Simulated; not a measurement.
# W: a trial structure relaxed, part 2 of 2

Aim: relax W from this start, trigonal selenium type (P3_121, No. 152), and see where it ends.

DFT PBE, scalar-relativistic, plane waves, PAW. The steps go on from the part before.

**4. Rough relaxation on the coarse mesh (candidate A)**

input.yaml reads:

```yaml
crystal:
  lattice:
    - [-1.5931940169, 1.5931940169, 1.5931940169]
    - [1.5931940169, -1.5931940169, 1.5931940169]
    - [1.5931940169, 1.5931940169, -1.5931940169]
  atoms:
    - { symbol: W, position: [0.0, 0.0, 0.0] }
basis:
  ecutwfc: 420
kpoints:
  mp_grid: { grid: [8, 8, 8] }
hamiltonian:
  xc: pbe
scf:
  occupations: { method: gaussian, width: 0.1 }
  lower_state_search: "off"
output:
  forces: true
  stress: true
  eigenvalues: true
relax:
  adjacent_minimum: "off"
  f_tol: 0.04
  max_steps: 70
  cell: { stress_tol: 0.4 }
```

Standard output:

```text
Warning: RAYON_NUM_THREADS=1 ignored (pool sized by the plan → 1); use --threads N
Engine: dft, x86_64-unknown-linux-gnu
Pseudopotentials: kind: paw
Pseudopotential: W, paw, valence charge 14, recommended cutoff 420 eV (normal), W.paw
Functional definition: PBE
  parameter kappa = 0.804
  parameter beta = 0.06672455060314922
  exchange = pbe_x(kappa = kappa, mu = beta*pi^2/3)
  correlation = pbe_c(beta = beta)
Crystal: 1 atoms, lattice volume = 16.176 Å³
Basis set: ecut = 420 eV, 321 PW (Γ), exchange–correlation on 40×40×40 points (8 copies of the dense FFT grid, shifted against one another)
Bands: 11, of which v1, the nominal top of the filled ones, is band 7 counted from 1 (6 counted from 0)
Symmetry: 48 space group operations
Space group: Im-3m (ITA 229), of the structure as read, at distance tolerance 2.5e-5 Å
k-points: 29 of 512
Non-local potential: W, projectors of the file, l = 0: 3, l = 1: 2, l = 2: 2, l = 3: 1
PAW form: soft (Blöchl's): semilocal exchange-correlation on the pseudo side does not see the compensation charge
PAW one-centre angular grid: W, 590 points (default); XC on 64 Gauss nodes
Initial density: superposition of atomic densities (neutral atoms: chi_scale 0, normalization atom), corrected by the library's trained network
Initial wavefunctions: pseudopotential atomic-orbital guess
Functional: x = pbe(κ = 0.804, μ = 0.2195149727645171), c = pbe(β = 0.06672455060314922)
SCF iter   1: F=—  HF=-10384.824661 eV  |F-HF|=—  |Δ(HF+E_count)|=         —  Δρ=2.40e-3  dr2=2.54e-4  ethr=1.77e-3  ⟨swp⟩=5.0  Hψ=1692  notcnv=0
preconditioner: auto → none  [insulator: Δε(μ)=0.573 eV  Ē_g=8.873 eV  σ=0.100 eV  W_gap=1.00  n_scr=0 (ndim 8)  ℏωp=22.6 eV  f_vac=0.000  D(μ)=0.00/eV (n_scr^D=0)  ε∞_Penn≈7.5]
SCF iter   2: F=—  HF=-10384.824401 eV  |F-HF|=—  |Δ(HF+E_count)|=   2.60e-4  Δρ=1.19e-3  dr2=5.31e-5  ethr=1.82e-6  ⟨swp⟩=2.6  Hψ=698  notcnv=0
SCF iter   3: F=—  HF=-10384.824426 eV  |F-HF|=—  |Δ(HF+E_count)|=   2.51e-5  Δρ=1.32e-4  dr2=1.98e-6  ethr=3.80e-7  ⟨swp⟩=2.7  Hψ=481  notcnv=0
SCF iter   4: F=—  HF=-10384.824426 eV  |F-HF|=—  |Δ(HF+E_count)|=   1.82e-7  Δρ=9.74e-5  dr2=1.25e-6  ethr=1.41e-8  ⟨swp⟩=2.0  Hψ=518  notcnv=0
SCF iter   5: F=—  HF=-10384.824425 eV  |F-HF|=—  |Δ(HF+E_count)|=   4.87e-7  Δρ=4.09e-5  dr2=2.19e-7  ethr=8.90e-9  ⟨swp⟩=2.3  Hψ=480  notcnv=0
SCF iter   6: F=-10384.824425 eV  HF=-10384.824425 eV  |F-HF|=7.85e-9  |Δ(HF+E_count)|=   9.95e-8  Δρ=8.41e-6  dr2=9.37e-9  ethr=7.14e-10  ⟨swp⟩=5.4  Hψ=1460  notcnv=0
SCF 1 converged in 6 iterations: F = -10384.824425 eV  dr2 = 9.37e-9
relax step   1: F+E_penalty+E_count = -10384.82442523 eV  Δ(F+E_penalty+E_count) = +0.000e0 eV  max|allowed force component| = 0.000e0 eV/Å  Δτ_max = 0.0000 Å  P = -0.453 GPa  Ω = 16.176 Å³  (6 SCF iters, dr2 threshold 1.00e-7 eV, accepted)
Crystal: 1 atoms, lattice volume = 16.082 Å³
Initial density: handed on by an earlier stage of this run
Initial wavefunctions: those handed on with the density
iter 1 solved again at ethr=4.27e-8 eV; its pass at ethr=3.10e-3 eV (dr2=5.97e-6 eV) is discarded
SCF iter   1: F=—  HF=-10384.824209 eV  |F-HF|=—  |Δ(HF+E_count)|=         —  Δρ=2.19e-4  dr2=1.97e-6  ethr=4.27e-8  ⟨swp⟩=2.1  Hψ=2112  notcnv=0
preconditioner: auto → none  [insulator: Δε(μ)=0.572 eV  Ē_g=8.930 eV  σ=0.100 eV  W_gap=1.00  n_scr=0 (ndim 8)  ℏωp=22.7 eV  f_vac=0.000  D(μ)=0.00/eV (n_scr^D=0)  ε∞_Penn≈7.5]
SCF iter   2: F=—  HF=-10384.824209 eV  |F-HF|=—  |Δ(HF+E_count)|=   8.57e-8  Δρ=1.10e-4  dr2=4.87e-7  ethr=1.41e-8  ⟨swp⟩=1.0  Hψ=319  notcnv=0
SCF iter   3: F=-10384.824209 eV  HF=-10384.824209 eV  |F-HF|=5.91e-9  |Δ(HF+E_count)|=   5.00e-7  Δρ=9.68e-6  dr2=9.72e-9  ethr=7.14e-10  ⟨swp⟩=2.9  Hψ=1169  notcnv=0
SCF 2 converged in 3 iterations: F = -10384.824209 eV  dr2 = 9.72e-9
relax step   2: F+E_penalty+E_count = -10384.82420948 eV  Δ(F+E_penalty+E_count) = +2.158e-4 eV  max|allowed force component| = 0.000e0 eV/Å  Δτ_max = 0.0000 Å  P = +1.345 GPa  Ω = 16.082 Å³  energy of the carried Pulay correction = +4.314e-5 eV  (3 SCF iters, dr2 threshold 1.00e-7 eV, rejected (line search))
Crystal: 1 atoms, lattice volume = 16.152 Å³
iter 1 solved again at ethr=2.12e-8 eV; its pass at ethr=3.10e-3 eV (dr2=2.96e-6 eV) is discarded
SCF iter   1: F=—  HF=-10384.824473 eV  |F-HF|=—  |Δ(HF+E_count)|=         —  Δρ=1.55e-4  dr2=9.93e-7  ethr=2.12e-8  ⟨swp⟩=2.2  Hψ=2117  notcnv=0
preconditioner: auto → none  [insulator: Δε(μ)=0.572 eV  Ē_g=8.890 eV  σ=0.100 eV  W_gap=1.00  n_scr=0 (ndim 8)  ℏωp=22.6 eV  f_vac=0.000  D(μ)=0.00/eV (n_scr^D=0)  ε∞_Penn≈7.5]
SCF iter   2: F=—  HF=-10384.824470 eV  |F-HF|=—  |Δ(HF+E_count)|=   3.20e-6  Δρ=7.94e-5  dr2=2.54e-7  ethr=7.09e-9  ⟨swp⟩=1.0  Hψ=319  notcnv=0
SCF iter   3: F=—  HF=-10384.824470 eV  |F-HF|=—  |Δ(HF+E_count)|=   2.62e-7  Δρ=3.72e-6  dr2=1.25e-9  ethr=1.82e-9  ⟨swp⟩=2.1  Hψ=363  notcnv=0
SCF iter   4: F=-10384.824470 eV  HF=-10384.824470 eV  |F-HF|=2.18e-11  |Δ(HF+E_count)|=  5.73e-10  Δρ=7.20e-7  dr2=3.30e-11  ethr=4.57e-12  ⟨swp⟩=4.9  Hψ=1065  notcnv=0
SCF 3 converged in 4 iterations: F = -10384.824470 eV  dr2 = 3.30e-11
relax step   3: F+E_penalty+E_count = -10384.82446986 eV  Δ(F+E_penalty+E_count) = -4.463e-5 eV  max|allowed force component| = 0.000e0 eV/Å  Δτ_max = 0.0000 Å  P = -0.003 GPa  Ω = 16.152 Å³  energy of the carried Pulay correction = +1.089e-5 eV  (4 SCF iters, accepted)
Initial wavefunctions: pseudopotential atomic-orbital guess (no wavefunctions were taken with the density)
iter 1 solved again at ethr=3.25e-8 eV; its pass at ethr=3.10e-3 eV (dr2=4.55e-6 eV) is discarded
SCF iter   1: F=—  HF=-10384.824448 eV  |F-HF|=—  |Δ(HF+E_count)|=         —  Δρ=9.97e-6  dr2=2.44e-9  ethr=3.25e-8  ⟨swp⟩=3.0  Hψ=2620  notcnv=0
SCF iter   2: F=—  HF=-10384.824445 eV  |F-HF|=—  |Δ(HF+E_count)|=   2.87e-6  Δρ=4.76e-6  dr2=4.76e-10  ethr=4.57e-12  ⟨swp⟩=4.2  Hψ=1637  notcnv=0
SCF iter   3: F=-10384.824445 eV  HF=-10384.824445 eV  |F-HF|=3.64e-12  |Δ(HF+E_count)|=  3.04e-10  Δρ=5.17e-7  dr2=9.28e-12  ethr=3.40e-12  ⟨swp⟩=2.1  Hψ=1041  notcnv=0
SCF 4 converged in 3 iterations: F = -10384.824445 eV  dr2 = 9.28e-12
relax step   4: F+E_penalty+E_count = -10384.82444474 eV  Δ(F+E_penalty+E_count) = +2.512e-5 eV  max|allowed force component| = 0.000e0 eV/Å  Δτ_max = 0.0000 Å  P = -0.003 GPa  Ω = 16.152 Å³  stress off target by 2.78e-3 GPa  SCF on the basis re-selected at this cell (its energy is not comparable with the rows above)  (3 SCF iters)
basis re-selected at this cell: Δ(F+E_penalty+E_count) = +2.512e-5 eV, ΔP = -0.000 GPa vs the last step (what re-selecting the basis moved, of the pressure what is left beyond the Pulay correction that the steps carried, after the strain that the cell walked since its last selection, with what the two solves' SCF thresholds leave and, on support functions, any second-order correction that the steps lacked; it is no measure of the basis error at this ecutwfc). This SCF's stress stands 2.78e-3 GPa from its target on what of the cell is left free (relax.cell.stress_tol is 4.00e-1 GPa) and its largest allowed force component is 0.00e0 eV/Å (relax.f_tol is 4.00e-2 eV/Å): within both
SCF converged after 3 iterations
Free energy (F): -10384.824445 eV
Harris-Foulkes:  -10384.824445 eV  (|F-HF|=3.64e-12)
Internal energy: -10384.824443 eV  (E = F + TS)
E sigma→0 (E₀):  -10384.824444 eV
Entropy (-TS):   -0.000002 eV (-0.002 meV/atom)
Fermi energy:    21.935855 eV
--- Per-component energies (eV) ---
  E_band       = -87.821180
  E_kinetic    = 449.480726
  E_local      = -611.604649  (includes V_loc(G=0)·N_el)
  E_nonlocal   = 0.235043
  E_hartree    = 218.780728
  E_xc         = -266.826816
  E_vxc        = -238.636151  (∫ρ·V_xc dr)
  E_paw        = -8562.381835  (= ΣΔE_a)
  E_vpaw       = -124.857482  (= ΣTr[D̂ρ^β])
  E_aug_tail   = -0.000064  (compensation charges beyond the density's cutoff)
  E_ewald      = -1612.507576
  E_smearing   = -0.000002  (= −TS)
  E_closure    = 0.000000  (closes the sum)
  Σ components = -10384.824445   (vs F -10384.824445, Δ=0.00e0)
--- Forces (eV/Å), atoms counted from 1 ---
  atom   1  W      0.00000000    -0.00000000    -0.00000000
  max |Σ_I F_I| component: 2.38e-31 eV/Å
--- Stress (GPa, compression-positive) ---
       -0.002775      -0.000000      -0.000000
        0.000000      -0.002775       0.000000
        0.000000       0.000000      -0.002775
  P = ⅓ Tr σ = -0.0028 GPa (-0.028 kbar)
--- Band table (eV; the first three rows and the last of 29) ---
  k-point 0: bands = ["-51.9812", "-15.6085", "-15.6085", "-15.6085", "12.6205", "20.9421", "20.9421", "20.9421", "24.3544", "24.3544", "36.6131"]
  k-point 1: bands = ["-51.9631", "-15.7985", "-15.6683", "-15.6093", "13.3354", "20.5281", "20.8020", "21.6500", "23.8323", "24.3736", "37.1303"]
  k-point 2: bands = ["-51.9193", "-16.2389", "-15.8101", "-15.6114", "15.0013", "19.6654", "20.3324", "23.6458", "23.7443", "24.5466", "36.7773"]
  k-point 28: bands = ["-51.7643", "-16.4609", "-16.4609", "-16.4609", "16.4574", "16.4574", "27.1744", "27.1744", "27.1744", "30.2427", "30.2427"]
--- Relaxed structure (3 steps of the walk, 2 accepted, 1 SCFs on fresh bases) ---
  F+E_penalty+E_count = -10384.82444474 eV   max|allowed force component| = 0.000e0 eV/Å   (the final SCF, on the basis selected at the relaxed cell)
  cell:  # Å, volume = 16.1521 Å³
    - [-1.592414163154624, 1.592414163154624, 1.592414163154624]
    - [1.592414163154624, -1.592414163154624, 1.592414163154624]
    - [1.592414163154624, 1.592414163154624, -1.592414163154624]
  atoms:
    - { symbol: W, position: [0.0, 0.0, 0.0] }
```

Run time: 0.96 s. Hardware: 1 thread of an x86-64 CPU, shared host; peak memory 0.3 GiB.

The steps of the relaxation:

```csv
step,energy from step 1 (eV/cell),largest force component (eV/Å),pressure (GPa),volume (Å³)
1,0.0000,0.0000,-0.45,16.18
2,0.0002,0.0000,1.34,16.08
3,0.0000,0.0000,0.00,16.15
4,0.0000,0.0000,0.00,16.15
```

Step 1 is the start. Step 4 repeats the geometry before it on a plane-wave basis chosen anew for that cell, so its energy need not be comparable with the rows above. The walk judges its steps with a correction for the finite basis (Pulay term) that this column leaves out, so accepted steps can climb here and lower ones be refused.

Lengths and angles in the start's conventional setting:

|  | before | after | change |
| --- | --- | --- | --- |
| a (Å) | 3.186 | 3.185 | 0.0 % |
| b (Å) | 3.186 | 3.185 | 0.0 % |
| c (Å) | 3.186 | 3.185 | 0.0 % |
| volume (Å³/atom) | 16.18 | 16.15 | -0.1 % |
| shortest distance (Å) | 2.759 | 2.758 | 0.0 % |
| space group (0.01 Å) | Im-3m | Im-3m | same |

Forces and stress were held to the start's 48 operations: a distortion of lower symmetry was not tested.

**5. Full relaxation (candidate A)**

input.yaml reads:

```yaml
crystal:
  lattice:
    - [-1.5924141632, 1.5924141632, 1.5924141632]
    - [1.5924141632, -1.5924141632, 1.5924141632]
    - [1.5924141632, 1.5924141632, -1.5924141632]
  atoms:
    - { symbol: W, position: [0.0, 0.0, 0.0] }
basis:
  ecutwfc: 420
kpoints:
  mp_grid: { grid: [24, 24, 24] }
hamiltonian:
  xc: pbe
scf:
  occupations: { method: gaussian, width: 0.1 }
output:
  forces: true
  stress: true
  eigenvalues: true
relax:
  adjacent_minimum: "off"
  f_tol: 0.01
  max_steps: 80
  cell: { stress_tol: 0.05 }
```

Standard output:

```text
Warning: RAYON_NUM_THREADS=1 ignored (pool sized by the plan → 1); use --threads N
[... 8 set-up lines as earlier in the session ...]
Crystal: 1 atoms, lattice volume = 16.152 Å³
Basis set: ecut = 420 eV, 321 PW (Γ), exchange–correlation on 40×40×40 points (8 copies of the dense FFT grid, shifted against one another)
Bands: 11, of which v1, the nominal top of the filled ones, is band 7 counted from 1 (6 counted from 0)
[... 2 set-up lines as earlier in the session ...]
k-points: 413 of 13824
[... 6 set-up lines as earlier in the session ...]
SCF iter   1: F=—  HF=-10384.825800 eV  |F-HF|=—  |Δ(HF+E_count)|=         —  Δρ=1.57e-3  dr2=1.26e-4  ethr=1.77e-3  ⟨swp⟩=5.0  Hψ=23882  notcnv=0
preconditioner: auto → none  [metal: Δε(μ)=0.010 eV  Ē_g=8.881 eV  σ=0.100 eV  W_gap=0.06  n_scr=0 (ndim 8)  ℏωp=22.6 eV  f_vac=0.000  D(μ)=0.38/eV (n_scr^D=0)]
SCF iter   2: F=—  HF=-10384.825589 eV  |F-HF|=—  |Δ(HF+E_count)|=   2.11e-4  Δρ=8.27e-4  dr2=3.40e-5  ethr=9.03e-7  ⟨swp⟩=2.3  Hψ=10334  notcnv=0
SCF iter   3: F=—  HF=-10384.825619 eV  |F-HF|=—  |Δ(HF+E_count)|=   2.99e-5  Δρ=2.07e-4  dr2=5.31e-6  ethr=2.43e-7  ⟨swp⟩=2.0  Hψ=7017  notcnv=0
SCF iter   4: F=—  HF=-10384.825617 eV  |F-HF|=—  |Δ(HF+E_count)|=   2.07e-6  Δρ=1.08e-4  dr2=1.08e-6  ethr=3.79e-8  ⟨swp⟩=2.2  Hψ=6722  notcnv=0
SCF iter   5: F=—  HF=-10384.825617 eV  |F-HF|=—  |Δ(HF+E_count)|=   3.18e-7  Δρ=6.09e-5  dr2=4.24e-7  ethr=7.69e-9  ⟨swp⟩=1.0  Hψ=4518  notcnv=0
SCF iter   6: F=-10384.825616 eV  HF=-10384.825616 eV  |F-HF|=2.04e-8  |Δ(HF+E_count)|=   1.88e-7  Δρ=1.45e-5  dr2=2.44e-8  ethr=7.14e-10  ⟨swp⟩=2.8  Hψ=17269  notcnv=0
SCF 1 converged in 6 iterations: F = -10384.825616 eV  dr2 = 2.44e-8
relax step   1: F+E_penalty+E_count = -10384.82561644 eV  Δ(F+E_penalty+E_count) = +0.000e0 eV  max|allowed force component| = 0.000e0 eV/Å  Δτ_max = 0.0000 Å  P = -0.308 GPa  Ω = 16.152 Å³  (6 SCF iters, dr2 threshold 1.00e-7 eV, accepted)
Crystal: 1 atoms, lattice volume = 16.089 Å³
[... 2 set-up lines as earlier in the session ...]
iter 1 solved again at ethr=1.68e-8 eV; its pass at ethr=3.10e-3 eV (dr2=2.36e-6 eV) is discarded
SCF iter   1: F=—  HF=-10384.825533 eV  |F-HF|=—  |Δ(HF+E_count)|=         —  Δρ=1.33e-4  dr2=6.50e-7  ethr=1.68e-8  ⟨swp⟩=2.2  Hψ=30213  notcnv=0
preconditioner: auto → none  [metal: Δε(μ)=0.014 eV  Ē_g=8.920 eV  σ=0.100 eV  W_gap=0.08  n_scr=0 (ndim 8)  ℏωp=22.7 eV  f_vac=0.000  D(μ)=0.38/eV (n_scr^D=0)]
SCF iter   2: F=—  HF=-10384.825532 eV  |F-HF|=—  |Δ(HF+E_count)|=   7.97e-7  Δρ=6.75e-5  dr2=1.59e-7  ethr=4.64e-9  ⟨swp⟩=1.9  Hψ=6904  notcnv=0
SCF iter   3: F=-10384.825532 eV  HF=-10384.825532 eV  |F-HF|=1.23e-9  |Δ(HF+E_count)|=   2.14e-7  Δρ=6.59e-6  dr2=3.50e-9  ethr=7.14e-10  ⟨swp⟩=4.6  Hψ=15840  notcnv=0
SCF 2 converged in 3 iterations: F = -10384.825532 eV  dr2 = 3.50e-9
relax step   2: F+E_penalty+E_count = -10384.82553205 eV  Δ(F+E_penalty+E_count) = +8.439e-5 eV  max|allowed force component| = 0.000e0 eV/Å  Δτ_max = 0.0000 Å  P = +0.887 GPa  Ω = 16.089 Å³  energy of the carried Pulay correction = +2.918e-5 eV  (3 SCF iters, dr2 threshold 1.00e-7 eV, rejected (line search))
Crystal: 1 atoms, lattice volume = 16.136 Å³
iter 1 solved again at ethr=1.03e-8 eV; its pass at ethr=3.10e-3 eV (dr2=1.44e-6 eV) is discarded
SCF iter   1: F=—  HF=-10384.825641 eV  |F-HF|=—  |Δ(HF+E_count)|=         —  Δρ=9.55e-5  dr2=3.67e-7  ethr=1.03e-8  ⟨swp⟩=2.2  Hψ=30039  notcnv=0
preconditioner: auto → none  [metal: Δε(μ)=0.010 eV  Ē_g=8.893 eV  σ=0.100 eV  W_gap=0.06  n_scr=0 (ndim 8)  ℏωp=22.6 eV  f_vac=0.000  D(μ)=0.38/eV (n_scr^D=0)]
SCF iter   2: F=—  HF=-10384.825640 eV  |F-HF|=—  |Δ(HF+E_count)|=   1.16e-6  Δρ=4.75e-5  dr2=8.16e-8  ethr=2.62e-9  ⟨swp⟩=2.1  Hψ=7299  notcnv=0
SCF iter   3: F=—  HF=-10384.825640 eV  |F-HF|=—  |Δ(HF+E_count)|=   1.07e-7  Δρ=5.86e-6  dr2=2.22e-9  ethr=5.83e-10  ⟨swp⟩=2.1  Hψ=5034  notcnv=0
SCF iter   4: F=—  HF=-10384.825640 eV  |F-HF|=—  |Δ(HF+E_count)|=  4.29e-10  Δρ=6.34e-7  dr2=1.60e-11  ethr=1.59e-11  ⟨swp⟩=2.3  Hψ=7452  notcnv=0
SCF iter   5: F=-10384.825640 eV  HF=-10384.825640 eV  |F-HF|=5.46e-12  |Δ(HF+E_count)|=  5.46e-12  Δρ=4.41e-8  dr2=1.17e-13  ethr=1.00e-12  ⟨swp⟩=5.1  Hψ=16205  notcnv=0
SCF 3 converged in 5 iterations: F = -10384.825640 eV  dr2 = 1.17e-13
relax step   3: F+E_penalty+E_count = -10384.82563985 eV  Δ(F+E_penalty+E_count) = -2.341e-5 eV  max|allowed force component| = 0.000e0 eV/Å  Δτ_max = 0.0000 Å  P = -0.002 GPa  Ω = 16.136 Å³  energy of the carried Pulay correction = +7.528e-6 eV  (5 SCF iters, accepted)
[... 1 set-up line as earlier in the session ...]
iter 1 solved again at ethr=3.53e-8 eV; its pass at ethr=3.10e-3 eV (dr2=4.94e-6 eV) is discarded
SCF iter   1: F=—  HF=-10384.825633 eV  |F-HF|=—  |Δ(HF+E_count)|=         —  Δρ=3.14e-6  dr2=2.43e-10  ethr=3.53e-8  ⟨swp⟩=3.0  Hψ=37052  notcnv=0
eigensolver tolerance schedule: the retry pair's looser diagonalisation over-reported the residual by 20328.25 of it (diagonalisation noise at 0.30 of the residual, at the tolerance the schedule requests for it); recorded, not acted on — ethr = c·dr2/N_el stays at c = 1.0e-1
preconditioner: auto → none  [metal: Δε(μ)=0.011 eV  Ē_g=8.892 eV  σ=0.100 eV  W_gap=0.06  n_scr=0 (ndim 8)  ℏωp=22.6 eV  f_vac=0.000  D(μ)=0.38/eV (n_scr^D=0)]
SCF iter   2: F=—  HF=-10384.825632 eV  |F-HF|=—  |Δ(HF+E_count)|=   9.15e-7  Δρ=1.40e-6  dr2=3.85e-11  ethr=1.73e-12  ⟨swp⟩=3.3  Hψ=8828  notcnv=0
SCF iter   3: F=-10384.825632 eV  HF=-10384.825632 eV  |F-HF|=9.09e-12  |Δ(HF+E_count)|=  2.18e-11  Δρ=2.75e-7  dr2=1.62e-12  ethr=1.00e-12  ⟨swp⟩=6.1  Hψ=20676  notcnv=0
SCF 4 converged in 3 iterations: F = -10384.825632 eV  dr2 = 1.62e-12
relax step   4: F+E_penalty+E_count = -10384.82563184 eV  Δ(F+E_penalty+E_count) = +8.016e-6 eV  max|allowed force component| = 0.000e0 eV/Å  Δτ_max = 0.0000 Å  P = -0.002 GPa  Ω = 16.136 Å³  stress off target by 1.95e-3 GPa  SCF on the basis re-selected at this cell (its energy is not comparable with the rows above)  (3 SCF iters)
basis re-selected at this cell: Δ(F+E_penalty+E_count) = +8.016e-6 eV, ΔP = +0.000 GPa vs the last step (what re-selecting the basis moved, of the pressure what is left beyond the Pulay correction that the steps carried, after the strain that the cell walked since its last selection, with what the two solves' SCF thresholds leave and, on support functions, any second-order correction that the steps lacked; it is no measure of the basis error at this ecutwfc). This SCF's stress stands 1.95e-3 GPa from its target on what of the cell is left free (relax.cell.stress_tol is 5.00e-2 GPa) and its largest allowed force component is 0.00e0 eV/Å (relax.f_tol is 1.00e-2 eV/Å): within both
SCF converged after 3 iterations
Free energy (F): -10384.825632 eV
Harris-Foulkes:  -10384.825632 eV  (|F-HF|=9.09e-12)
Internal energy: -10384.823733 eV  (E = F + TS)
E sigma→0 (E₀):  -10384.824682 eV
Entropy (-TS):   -0.001899 eV (-1.899 meV/atom)
Fermi energy:    22.207479 eV
--- Per-component energies (eV) ---
  E_band       = -87.532593
  E_kinetic    = 449.495338
  E_local      = -610.815239  (includes V_loc(G=0)·N_el)
  E_nonlocal   = 0.237060
  E_hartree    = 218.526865
  E_xc         = -266.832982
  E_vxc        = -238.645351  (∫ρ·V_xc dr)
  E_paw        = -8562.381995  (= ΣΔE_a)
  E_vpaw       = -124.858057  (= ΣTr[D̂ρ^β])
  E_aug_tail   = -0.000063  (compensation charges beyond the density's cutoff)
  E_ewald      = -1613.052717
  E_smearing   = -0.001899  (= −TS)
  E_closure    = -0.000000  (closes the sum)
  Σ components = -10384.825632   (vs F -10384.825632, Δ=0.00e0)
--- Forces (eV/Å), atoms counted from 1 ---
  atom   1  W      0.00000000    -0.00000000    -0.00000000
  max |Σ_I F_I| component: 2.22e-31 eV/Å
--- Stress (GPa, compression-positive) ---
       -0.001950      -0.000000       0.000000
       -0.000000      -0.001950      -0.000000
       -0.000000       0.000000      -0.001950
  P = ⅓ Tr σ = -0.0019 GPa (-0.019 kbar)
--- Band table (eV; the first three rows and the last of 413) ---
  k-point 0: bands = ["-51.9605", "-15.5860", "-15.5860", "-15.5860", "12.6403", "20.9610", "20.9610", "20.9610", "24.3798", "24.3798", "36.6420"]
  k-point 1: bands = ["-51.9584", "-15.6084", "-15.5930", "-15.5861", "12.7232", "20.9106", "20.9509", "21.0408", "24.2966", "24.3805", "36.7130"]
  k-point 2: bands = ["-51.9522", "-15.6738", "-15.6135", "-15.5864", "12.9669", "20.7664", "20.9116", "21.2786", "24.0889", "24.3849", "36.9071"]
  k-point 412: bands = ["-51.7427", "-16.4411", "-16.4411", "-16.4411", "16.4742", "16.4742", "27.2016", "27.2016", "27.2016", "30.2751", "30.2751"]
--- Relaxed structure (3 steps of the walk, 2 accepted, 1 SCFs on fresh bases) ---
  F+E_penalty+E_count = -10384.82563184 eV   max|allowed force component| = 0.000e0 eV/Å   (the final SCF, on the basis selected at the relaxed cell)
  cell:  # Å, volume = 16.1357 Å³
    - [-1.5918759975381938, 1.5918759975381938, 1.5918759975381938]
    - [1.5918759975381938, -1.5918759975381938, 1.5918759975381938]
    - [1.5918759975381938, 1.5918759975381938, -1.5918759975381938]
  atoms:
    - { symbol: W, position: [0.0, 0.0, 0.0] }
```

Run time: 6.9 s. Hardware: 1 thread of an x86-64 CPU, shared host; peak memory 0.41 GiB.

The steps of the relaxation:

| step | energy from step 1 (eV/cell) | largest force component (eV/Å) | pressure (GPa) | volume (Å³) |
| --- | --- | --- | --- | --- |
| 1 | 0.0000 | 0.0000 | -0.31 | 16.15 |
| 2 | 0.0001 | 0.0000 | 0.89 | 16.09 |
| 3 | 0.0000 | 0.0000 | 0.00 | 16.14 |
| 4 | 0.0000 | 0.0000 | 0.00 | 16.14 |

Step 1 is the start. Step 4 repeats the geometry before it on a plane-wave basis chosen anew for that cell, so its energy need not be comparable with the rows above.

Lengths and angles in the start's conventional setting:

|  | before | after | change |
| --- | --- | --- | --- |
| a (Å) | 3.185 | 3.184 | 0.0 % |
| b (Å) | 3.185 | 3.184 | 0.0 % |
| c (Å) | 3.185 | 3.184 | 0.0 % |
| volume (Å³/atom) | 16.15 | 16.14 | -0.1 % |
| shortest distance (Å) | 2.758 | 2.757 | 0.0 % |
| space group (0.01 Å) | Im-3m | Im-3m | same |

Forces and stress were held to the start's 48 operations: a distortion of lower symmetry was not tested.

**6. Ranking**

The summary covers parts 1 to 2. Changes of volume or cell count from the first structure of part 1.

Rows marked E are candidates relaxed earlier by the same steps.

```
candidate                                     start  space group at the end  atoms  volume (Å³/atom)  energy above the lowest (meV/atom)  gap on the mesh (eV)
        A  trigonal selenium type (P3_121, No. 152)                   Im-3m      1             16.14                                 0.0                  0.00
       E2              omega type (P6/mmm, No. 191)                  P6/mmm      3             16.55                               550.2                  0.00
       E1             diamond type (Fd-3m, No. 227)                   Fd-3m      2             24.77                              2656.6                  0.00
```

In words: The lowest is A, in Im-3m; E2 follows 550 meV/atom higher. Other structures, not tried here, may lie lower. Candidate A ended in another space group than at the start: P3_121 to Im-3m. The runs treat W without spin-orbit coupling. Where forces pass 15 eV/Å atoms stand far too close, the PAW spheres overlap strongly and those numbers are rough.
